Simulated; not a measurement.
# CSe2: the cost of one run

Program: an electronic-structure code. Level of theory: DFT PBE, scalar-relativistic, plane waves, PAW. These are calculated values, not measurements.

2 further runs of the same task are left out: 2 set aside as unsound or not needed.

### Step 1. The structure to begin with

It takes space group I-42d (No. 122, tetragonal). The conventional cell has a = 6.042 Å, b = 6.042 Å, c = 9.703 Å, α = 90.00°, β = 90.00°, γ = 90.00°. Around Ge (site symmetry -4) lie 4 Se at 2.40 Å. Se (site symmetry 2) has 2 Ge at 2.40 Å as nearest neighbours.

Structure file:

```cif
data_structure
_symmetry_space_group_name_H-M 'I-42d'
_symmetry_Int_Tables_number 122
_cell_length_a 6.0424
_cell_length_b 6.0424
_cell_length_c 9.7028
_cell_angle_alpha 90.000
_cell_angle_beta 90.000
_cell_angle_gamma 90.000
_cell_volume 354.26
loop_
_atom_site_label
_atom_site_type_symbol
_atom_site_symmetry_multiplicity
_atom_site_Wyckoff_symbol
_atom_site_fract_x
_atom_site_fract_y
_atom_site_fract_z
_atom_site_occupancy
Ge1 Ge 4 a 0.00000 0.50000 0.25000 1
Se1 Se 8 d 0.25000 0.26503 0.37500 1
```

It goes back to an entry of the Materials Project, which need not be the stable form.

It is the result of an earlier relaxation at this level (volume 29.52 Å³/atom; gap on the mesh: 1.63 eV).

### Step 2. The substitution Ge → C

The start of CSe2: fractional positions of relaxed GeSe2, cell scaled by 0.918, a guess from tabulated radii.

### Step 3. A first look at the start (CSe2)

input.yaml

```yaml
crystal:
  lattice:
    - [-2.7741580456, 2.7741580456, 4.4547069517]
    - [2.7741580456, -2.7741580456, 4.4547069517]
    - [2.7741580456, 2.7741580456, -4.4547069517]
  atoms:
    - { symbol: C, position: [0.75, 0.25, 0.5] }
    - { symbol: C, position: [0.0, 0.0, 0.0] }
    - { symbol: Se, position: [0.6400250774, 0.625, 0.5150250774] }
    - { symbol: Se, position: [0.375, 0.8900250774, 0.0150250774] }
    - { symbol: Se, position: [0.875, 0.3599749226, 0.9849749226] }
    - { symbol: Se, position: [0.1099749226, 0.125, 0.4849749226] }
basis:
  ecutwfc: 420
kpoints:
  mp_grid: { grid: [6, 6, 6] }
hamiltonian:
  xc: pbe
scf:
  occupations: { method: gaussian, width: 0.1 }
output:
  forces: true
  stress: true
  eigenvalues: true
```

On the command line:

```bash
$ dft run input.yaml --threads 1 --pin off --max-ram 2560MiB --backend cpu --events-out ev --progress --plain --runs-dir out
```

What time and memory should one allow on 1 thread of Arm Neoverse V1, shared host?

About 16 s, with a peak of 0.4 GiB.
